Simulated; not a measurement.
**SrTe2N2 (element-swapped structure): how the settings move a single-point run**

Aim: see which settings change the result for SrTe2N2 (element-swapped structure), by how much, and at what cost.

Method: reference: DFT r2SCAN, plane waves, PAW, scalar-relativistic, no spin polarisation.

### 1 The system as given

It takes space group I4/mcm (No. 140, tetragonal). The conventional cell has a = 6.843 Å, b = 6.843 Å, c = 9.193 Å, α = 90.00°, β = 90.00°, γ = 90.00°. Around Te (site symmetry m2m) lie 3 N at 1.98 to 2.04 Å. Sr (site symmetry 422) has 8 N at 3.43 Å and 8 Te at 3.54 Å as nearest neighbours. Around N (site symmetry m2m) lie 3 Te at 1.98 to 2.04 Å.

Structure file:

```cif
data_structure
_symmetry_space_group_name_H-M 'P 1'
_symmetry_Int_Tables_number 1
_cell_length_a 6.6738
_cell_length_b 6.6738
_cell_length_c 6.6738
_cell_angle_alpha 118.314
_cell_angle_beta 118.314
_cell_angle_gamma 92.945
_cell_volume 215.23
loop_
_atom_site_label
_atom_site_type_symbol
_atom_site_fract_x
_atom_site_fract_y
_atom_site_fract_z
_atom_site_occupancy
Te1 Te 0.87200 0.37200 0.24400 1
Te2 Te 0.37200 0.12800 0.50000 1
Te3 Te 0.12800 0.62800 0.75600 1
Te4 Te 0.62800 0.87200 0.50000 1
Sr1 Sr 0.25000 0.25000 0.00000 1
Sr2 Sr 0.75000 0.75000 0.00000 1
N1 N 0.33300 0.83300 0.16600 1
N2 N 0.83300 0.66700 0.50000 1
N3 N 0.66700 0.16700 0.83400 1
N4 N 0.16700 0.33300 0.50000 1
```

### 2 Reference

input.yaml reads:

```yaml
crystal:
  lattice:
    - [-3.421559, 3.421559, 4.596262]
    - [3.421559, -3.421559, 4.596262]
    - [3.421559, 3.421559, -4.596262]
  atoms:
    - { symbol: Te, position: [0.872, 0.372, 0.244] }
    - { symbol: Te, position: [0.372, 0.128, 0.5] }
    - { symbol: Te, position: [0.128, 0.628, 0.756] }
    - { symbol: Te, position: [0.628, 0.872, 0.5] }
    - { symbol: Sr, position: [0.25, 0.25, 0.0] }
    - { symbol: Sr, position: [0.75, 0.75, 0.0] }
    - { symbol: "N", position: [0.333, 0.833, 0.166] }
    - { symbol: "N", position: [0.833, 0.667, 0.5] }
    - { symbol: "N", position: [0.667, 0.167, 0.834] }
    - { symbol: "N", position: [0.167, 0.333, 0.5] }
  symmetry: { tolerance: 0.0003 }
kpoints:
  mp_grid: { grid: [4, 4, 4], shift: [0, 0, 0] }
magnetization:
  spin_polarized: false
scf:
  occupations: { method: gaussian, width: 0.0864 }
hamiltonian:
  pseudopotentials: { kind: paw }
  xc: r2scan
basis:
  ecutwfc: 500
output:
  forces: true
  stress: true
  eigenvalues: true
```

The run is started by

```console
> dft run input.yaml --threads 1 --pin off --max-ram 2560MiB --backend cpu --events-out ev --progress --plain --runs-dir out
```

What it wrote, shortened:

```text
Warning: RAYON_NUM_THREADS=1 ignored (pool sized by the plan → 1); use --threads N
[...]
Pseudopotentials: kind: paw
Pseudopotential: Te, paw, valence charge 16, recommended cutoff 500 eV (meta_gga), Te.paw
Pseudopotential: Sr, paw, valence charge 10, recommended cutoff 500 eV (meta_gga), Sr.paw
Pseudopotential: N, paw, valence charge 5, recommended cutoff 500 eV (meta_gga), N.paw
Functional definition: r2SCAN
[...]
Crystal: 10 atoms, lattice volume = 215.235 Å³
Basis set: ecut = 500 eV, 5473 PW (Γ), exchange–correlation on 200×200×200 points (64 copies of the dense FFT grid, shifted against one another)
Bands: 63, of which v1, the nominal top of the filled ones, is band 52 counted from 1 (51 counted from 0)
Symmetry: 16 space group operations
Space group: I4/mcm (ITA 140), of the structure as read, at distance tolerance 1.8e-3 Å
k-points: 13 of 64
[...]
SCF iter   1: F=—  HF=-36613.522760 eV  |F-HF|=—  |Δ(HF+E_count)|=         —  Δρ=1.12e-2  dr2=1.66e-1  dr2_τ=3.87e-1  ethr=1.77e-3  ⟨swp⟩=10.2  Hψ=4253  notcnv=0  defer=1
[...]
SCF iter   8: F=-36613.738563 eV  HF=-36613.738563 eV  |F-HF|=2.92e-8  |Δ(HF+E_count)|=   1.11e-6  Δρ=5.34e-6  dr2=7.22e-8  dr2_τ=1.20e-9  ethr=9.62e-11  ⟨swp⟩=14.5  Hψ=4168  notcnv=0
[...]
SCF converged after 8 iterations
Free energy (F): -36613.738563 eV
[...]
E sigma→0 (E₀):  -36613.727090 eV
Entropy (-TS):   -0.022946 eV (-2.295 meV/atom)
Fermi energy:    10.592480 eV
[...]
--- Forces (eV/Å), atoms counted from 1 ---
  atom   1  Te    -3.94780749    -3.94780749     0.00000000
  atom   2  Te     3.94780749    -3.94780749     0.00000000
  atom   3  Te     3.94780749     3.94780749     0.00000000
  atom   4  Te    -3.94780749     3.94780749     0.00000000
  atom   5  Sr     0.00000000     0.00000000     0.00000000
  atom   6  Sr     0.00000000    -0.00000000     0.00000000
  atom   7  N      0.04429675     0.04429675     0.00000000
  atom   8  N     -0.04429675     0.04429675    -0.00000000
[...]
--- Stress (GPa, compression-positive) ---
       41.596002       0.000000       0.000000
        0.000000      41.596002       0.000000
        0.000000       0.000000      -3.085089
  P = ⅓ Tr σ = 26.7023 GPa (267.023 kbar)
--- Band table (eV; the first three rows and the last of 13) ---
[...]
```

It took 29 s on 1 thread of Arm Neoverse V2, shared host; peak memory 1.1 GiB.

### 3 Changed: ecutwfc 600 eV, xc_grid 3

Changes to input.yaml since step 2:

```diff
@@ -27,3 +27,4 @@
 basis:
-  ecutwfc: 500
+  ecutwfc: "600 eV"
+  xc_grid: 3
 output:
```

The run is started by

```console
> dft run input.yaml --threads 1 --pin off --max-ram 2560MiB --backend cpu --events-out ev --progress --plain --runs-dir out
```

What it wrote, shortened:

```text
Warning: RAYON_NUM_THREADS=1 ignored (pool sized by the plan → 1); use --threads N
[...]
[... 5 set-up lines as earlier in the session ...]
[...]
Crystal: 10 atoms, lattice volume = 215.235 Å³
Basis set: ecut = 600 eV, 7215 PW (Γ), exchange–correlation on 162×162×162 points (27 copies of the dense FFT grid, shifted against one another)
Bands: 63, of which v1, the nominal top of the filled ones, is band 52 counted from 1 (51 counted from 0)
[... 2 set-up lines as earlier in the session ...]
k-points: 13 of 64
[...]
SCF converged after 8 iterations
Free energy (F): -36613.749870 eV
[...]
E sigma→0 (E₀):  -36613.738403 eV
Entropy (-TS):   -0.022933 eV (-2.293 meV/atom)
Fermi energy:    10.592180 eV
[...]
--- Forces (eV/Å), atoms counted from 1 ---
  atom   1  Te    -3.94756243    -3.94756243     0.00000000
  atom   2  Te     3.94756243    -3.94756243     0.00000000
  atom   3  Te     3.94756243     3.94756243     0.00000000
  atom   4  Te    -3.94756243     3.94756243     0.00000000
  atom   5  Sr     0.00000000     0.00000000     0.00000000
  atom   6  Sr     0.00000000    -0.00000000     0.00000000
  atom   7  N      0.04426817     0.04426817     0.00000000
  atom   8  N     -0.04426817     0.04426817     0.00000000
[...]
--- Stress (GPa, compression-positive) ---
       41.583135       0.000000       0.000000
        0.000000      41.583135       0.000000
        0.000000       0.000000      -3.085446
  P = ⅓ Tr σ = 26.6936 GPa (266.936 kbar)
--- Band table (eV; the first three rows and the last of 13) ---
[...]
```

Wall time 36 s (1 thread of Arm Neoverse V2, shared host); peak memory 0.88 GiB.

Changing the cutoff and numerical grids moves the energy by -1.1 meV/atom.

### 4 Variant: n_extra_bands 2, xc lda

Changes to input.yaml since step 2:

```diff
@@ -23,5 +23,6 @@
   occupations: { method: gaussian, width: 0.0864 }
+  n_extra_bands: 2
 hamiltonian:
   pseudopotentials: { kind: paw }
-  xc: r2scan
+  xc: lda
 basis:
```

The run is started by

```console
> dft run input.yaml --threads 1 --pin off --max-ram 2560MiB --backend cpu --events-out ev --progress --plain --runs-dir out
```

What it wrote, shortened:

```text
Warning: RAYON_NUM_THREADS=1 ignored (pool sized by the plan → 1); use --threads N
scf.n_extra_bands = 2 over 52 filled bands (N_el = 104.0): the run solves 54 bands
[...]
[... 1 set-up line as earlier in the session ...]
Pseudopotential: Te, paw, valence charge 16, recommended cutoff 420 eV (normal), Te.paw
Pseudopotential: Sr, paw, valence charge 10, recommended cutoff 420 eV (normal), Sr.paw
Pseudopotential: N, paw, valence charge 5, recommended cutoff 420 eV (normal), N.paw
Functional definition: SPW92
[...]
Crystal: 10 atoms, lattice volume = 215.235 Å³
Basis set: ecut = 500 eV, 5473 PW (Γ)
Bands: 54, of which v1, the nominal top of the filled ones, is band 52 counted from 1 (51 counted from 0)
[... 2 set-up lines as earlier in the session ...]
k-points: 13 of 64
[...]
SCF converged after 8 iterations
Free energy (F): -35679.351323 eV
[...]
E sigma→0 (E₀):  -35679.340470 eV
Entropy (-TS):   -0.021705 eV (-2.171 meV/atom)
Fermi energy:    10.272704 eV
[...]
--- Forces (eV/Å), atoms counted from 1 ---
  atom   1  Te    -3.88026566    -3.88026566     0.00000000
  atom   2  Te     3.88026566    -3.88026566     0.00000000
  atom   3  Te     3.88026566     3.88026566     0.00000000
  atom   4  Te    -3.88026566     3.88026566     0.00000000
  atom   5  Sr    -0.00000000    -0.00000000     0.00000000
  atom   6  Sr    -0.00000000     0.00000000     0.00000000
  atom   7  N     -0.04138115    -0.04138115     0.00000000
  atom   8  N      0.04138115    -0.04138115     0.00000000
[...]
--- Stress (GPa, compression-positive) ---
       36.701262       0.000000       0.000000
        0.000000      36.701262      -0.000000
        0.000000       0.000000      -4.814559
  P = ⅓ Tr σ = 22.8627 GPa (228.627 kbar)
--- Band table (eV; the first three rows and the last of 13) ---
[...]
```

Run time: 17 s. Hardware: 1 thread of Arm Neoverse V2, shared host; peak memory 0.53 GiB.

Total energies don't compare across a change of functional; the pressure goes from 26.7 to 22.9 GPa and the largest force goes from 5.58 to 5.49 eV/Å. At this fixed cell a lower pressure means that this functional prefers a smaller volume than the reference. Cost: 17 s against 29 s.

### 5 Variant: scf.algorithm density_mixing, preconditioner local_kerker

Changes to input.yaml since step 2:

```diff
@@ -23,2 +23,4 @@
   occupations: { method: gaussian, width: 0.0864 }
+  algorithm: density_mixing
+  mixing: { preconditioner: local_kerker }
 hamiltonian:
@@ -32 +34,5 @@
   eigenvalues: true
+  write_density: true
+  write_potential: true
+  elf: true
+  volumetric_format: npy
```

The run is started by

```console
> dft run input.yaml --threads 1 --pin off --max-ram 2560MiB --backend cpu --events-out ev --progress --plain --runs-dir out
```

What it wrote, shortened:

```text
Warning: RAYON_NUM_THREADS=1 ignored (pool sized by the plan → 1); use --threads N
[...]
[... 5 set-up lines as earlier in the session ...]
[...]
Crystal: 10 atoms, lattice volume = 215.235 Å³
Basis set: ecut = 500 eV, 5473 PW (Γ), exchange–correlation on 200×200×200 points (64 copies of the dense FFT grid, shifted against one another)
Bands: 63, of which v1, the nominal top of the filled ones, is band 52 counted from 1 (51 counted from 0)
[... 2 set-up lines as earlier in the session ...]
k-points: 13 of 64
[...]
SCF converged after 8 iterations
Free energy (F): -36613.738563 eV
[...]
E sigma→0 (E₀):  -36613.727088 eV
Entropy (-TS):   -0.022949 eV (-2.295 meV/atom)
Fermi energy:    10.592494 eV
[...]
--- Forces (eV/Å), atoms counted from 1 ---
  atom   1  Te    -3.94784956    -3.94784956     0.00000000
  atom   2  Te     3.94784956    -3.94784956     0.00000000
  atom   3  Te     3.94784956     3.94784956     0.00000000
  atom   4  Te    -3.94784956     3.94784956     0.00000000
  atom   5  Sr    -0.00000000     0.00000000     0.00000000
  atom   6  Sr     0.00000000    -0.00000000     0.00000000
  atom   7  N      0.04429215     0.04429215     0.00000000
  atom   8  N     -0.04429215     0.04429215    -0.00000000
[...]
--- Stress (GPa, compression-positive) ---
       41.595779       0.000000       0.000000
        0.000000      41.595779      -0.000000
        0.000000      -0.000000      -3.085234
  P = ⅓ Tr σ = 26.7021 GPa (267.021 kbar)
--- Band table (eV; the first three rows and the last of 13) ---
[...]
```

Run time: 36 s. Hardware: 1 thread of Arm Neoverse V2, shared host; peak memory 1 GiB.

Energy and cycle count are those of the reference, so the change (solver and mixing) left the result and the number of cycles as they were.

### 6 Changed: dispersion d3bj

Changes to input.yaml since step 2:

```diff
@@ -26,2 +26,3 @@
   xc: r2scan
+  dispersion: d3bj
 basis:
```

The run is started by

```console
> dft run input.yaml --threads 1 --pin off --max-ram 2560MiB --backend cpu --events-out ev --progress --plain --runs-dir out
```

What it wrote, shortened:

```text
Warning: the engine holds no damping parameters fitted to this dispersion correction and functional, so the run takes those fitted to r2scan beside the three-body term, which d3bj leaves out (hamiltonian.dispersion, under Limitations)
Warning: RAYON_NUM_THREADS=1 ignored (pool sized by the plan → 1); use --threads N
[...]
[... 5 set-up lines as earlier in the session ...]
[...]
Crystal: 10 atoms, lattice volume = 215.235 Å³
Basis set: ecut = 500 eV, 5473 PW (Γ), exchange–correlation on 200×200×200 points (64 copies of the dense FFT grid, shifted against one another)
Bands: 63, of which v1, the nominal top of the filled ones, is band 52 counted from 1 (51 counted from 0)
[... 1 set-up line as earlier in the session ...]
[...]
SCF iter   8: F=-36615.194704 eV  HF=-36615.194704 eV  |F-HF|=2.92e-8  |Δ(HF+E_count)|=   1.11e-6  Δρ=5.34e-6  dr2=7.22e-8  dr2_τ=1.20e-9  ethr=9.62e-11  ⟨swp⟩=14.5  Hψ=4168  notcnv=0
[...]
SCF converged after 8 iterations
Free energy (F): -36615.194704 eV
[...]
E sigma→0 (E₀):  -36615.183231 eV
Entropy (-TS):   -0.022946 eV (-2.295 meV/atom)
Fermi energy:    10.592480 eV
[...]
--- Forces (eV/Å), atoms counted from 1 ---
  atom   1  Te    -3.94924695    -3.94924695     0.00000000
  atom   2  Te     3.94924695    -3.94924695     0.00000000
  atom   3  Te     3.94924695     3.94924695     0.00000000
  atom   4  Te    -3.94924695     3.94924695     0.00000000
  atom   5  Sr     0.00000000     0.00000000     0.00000000
  atom   6  Sr     0.00000000    -0.00000000     0.00000000
  atom   7  N      0.04439937     0.04439937     0.00000000
  atom   8  N     -0.04439937     0.04439937    -0.00000000
[...]
--- Stress (GPa, compression-positive) ---
       40.478208      -0.000000       0.000000
       -0.000000      40.478208       0.000000
        0.000000       0.000000      -4.238221
  P = ⅓ Tr σ = 25.5727 GPa (255.727 kbar)
--- Band table (eV; the first three rows and the last of 13) ---
[...]
```

Run time: 29 s. Hardware: 1 thread of Arm Neoverse V2, shared host; peak memory 1.1 GiB.

The energy moves by -145.6 meV/atom, nearly all of it the dispersion term itself (-145.6 meV/atom); that offset belongs to the model and is no gain or loss of stability; the pressure goes from 26.7 to 25.6 GPa. The damping parameters are borrowed, as the log notes.

### 7 All runs together

| run | ending | energy change | pressure (GPa) | gap (eV) | force (eV/Å) | cycles | time |
| --- | --- | --- | --- | --- | --- | --- | --- |
| reference | converged | 0 | 26.7 | 0.00 | 5.58 | 8 | 29 s |
| 1: ecutwfc 600 eV, xc_grid 3 | converged | -1.1 meV/atom | 26.7 | 0.00 | 5.58 | 8 | 36 s |
| 2: n_extra_bands 2, xc lda | converged | not comparable | 22.9 | 0.00 | 5.49 | 8 | 17 s |
| 3: scf.algorithm density_mixing, preconditioner local_kerker | converged | 0.0 meV/atom | 26.7 | 0.00 | 5.58 | 8 | 36 s |
| 4: dispersion d3bj | converged | -145.6 meV/atom (offset of the dispersion model) | 25.6 | 0.00 | 5.59 | 8 | 29 s |

Times don't compare one to one where runs were asked for different outputs or read a saved state (see the inputs); cycles may leave out searches for a lower state.

Residual by cycle in the longest SCF loop of each run; runs are numbered as in the table. The quantity is the density residual dr2, in eV.

| cycle | reference | run 1 | run 2 | run 3 | run 4 |
| --- | --- | --- | --- | --- | --- |
| 1 | 0.166 | 0.166 | 0.241 | 0.166 | 0.166 |
| 2 | 0.0671 | 0.0671 | 0.0635 | 0.0545 | 0.0671 |
| 3 | 0.0172 | 0.0173 | 0.0306 | 0.00456 | 0.0172 |
| 4 | 0.00198 | 0.00199 | 0.00234 | 8.8e-4 | 0.00198 |
| 5 | 1.5e-4 | 1.4e-4 | 2.5e-4 | 5.7e-5 | 1.5e-4 |
| 6 | 1.1e-5 | 1.0e-5 | 1.2e-5 | 6.1e-6 | 1.1e-5 |
| 7 | 5.9e-7 | 5.3e-7 | 8.0e-7 | 2.8e-7 | 5.9e-7 |
| 8 | 7.2e-8 | 6.5e-8 | 1.1e-8 | 2.7e-9 | 7.2e-8 |

What this shows: Of the converged runs whose energies compare with the reference's, «ecutwfc 600 eV, xc_grid 3» moves the energy most (-1.1 meV/atom). The pressure spans 22.9 to 26.7 GPa over the reference and the converged variants. The structure is not at rest: the sound run finds 27 GPa, so these are no properties of the relaxed crystal. 

Caveats on the reference run: its mesh is coarse for a cell with so small a gap or none; the structure is made up and not relaxed.
